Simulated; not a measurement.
What does this script print? It uses the DFT code, driven from Python.

Contents of `rbclo4.xyz`:
```text
6
Lattice="0.0 3.825 3.825 3.825 0.0 3.825 3.825 3.825 0.0" Properties=species:S:1:pos:R:3 pbc="T T T"
Rb    3.82500000    3.82500000    3.82500000
Cl    0.00000000    0.00000000    0.00000000
O     0.97155000    0.97155000    0.97155000
O     0.97155000    2.85345000    2.85345000
O     2.85345000    2.85345000    0.97155000
O     2.85345000    0.97155000    2.85345000
```

`defect_rbclo4.py`:
```python
"""A vacancy in a supercell of RbClO4, against the perfect cell."""

import dft
import numpy as np

crystal = dft.Crystal.from_extxyz("rbclo4.xyz")
host = crystal.supercell(2, 1, 1)
defective = host.vacancy("O", at=(0.127, 0.127, 0.619))

def with_settings(structure):
    return (
        structure.calculation()
        .occupations("fermi_dirac")
        .functional("LDA")
        .kpoints(spacing=0.55)
        .basis(450)
        .pseudopotentials("paw")
        .band_table()
    )


perfect = with_settings(host).run().report
calculation = with_settings(defective).forces()
result = calculation.run()
rep = result.report

n_host, n_defect = len(perfect["lattice"]["sites"]), len(rep["lattice"]["sites"])
print(f"perfect cell: {n_host} atoms, F = {perfect['free_energy_ev']:.4f} eV")
print(f"defect cell:  {n_defect} atoms, F = {rep['free_energy_ev']:.4f} eV")
# chemical potentials are still to be added to this difference
print(f"difference {rep['free_energy_ev'] - perfect['free_energy_ev']:.4f} eV (no chemical potentials)")

for label, run in (("perfect", perfect), ("defect", rep)):
    levels, filled = np.array(run["eigenvalues_ev"][0]), np.array(run["occupations"][0])
    top = int(np.argmin(np.abs(levels - run["fermi_energy_ev"])))
    window = slice(max(top - 3, 0), top + 4)
    print(label, "levels near E_F at the first k-point:", ", ".join(f"{e - run['fermi_energy_ev']:.2f} ({f:.2f})" for e, f in zip(levels[window], filled[window])))
```

Running `python defect_rbclo4.py` prints:
```text
perfect cell: 12 atoms, F = -12853.0244 eV
defect cell:  11 atoms, F = -12301.3247 eV
difference 551.6997 eV (no chemical potentials)
perfect levels near E_F at the first k-point: -0.65 (2.00), -0.65 (2.00), -0.64 (2.00), 0.35 (0.06), 1.38 (0.00), 3.25 (0.00), 3.25 (0.00)
defect levels near E_F at the first k-point: -1.11 (2.00), -0.95 (2.00), -0.68 (2.00), 0.54 (0.01), 2.35 (0.00), 3.10 (0.00), 3.11 (0.00)
```

Notes:
- Total energies depend on the potentials; only differences at equal settings carry meaning. A total without «per atom» is that of the whole cell that was run.
- The computed bands are complete only to about 3.6 eV above the Fermi level.
- The atoms stand at ideal sites; relaxing them can change energy and levels by an eV or more.
- The difference holds no chemical potentials.
- An opening on this mesh may only mean that it misses a point where bands touch.
- Each cell's levels count from its own Fermi level and aren't aligned; one k-point can hide that the defect cell is metallic.
- The structure is a deposited one; some such entries were measured under pressure or heat, so a shift against it needn't be the functional's error alone.
- Levels are Kohn-Sham eigenvalues on this mesh, without spin-orbit coupling.
- The supercell is small, so the defect meets its images and the energies aren't those of an isolated defect; a partly filled defect level may also lower its energy by spin or distortion. For a charged cell the difference holds no correction, alignment or term for the electrons' reservoir.
- Hardware and time: 13 s on 1 thread of Arm Neoverse V2, with other jobs on the host, peak memory 0.48 GiB.
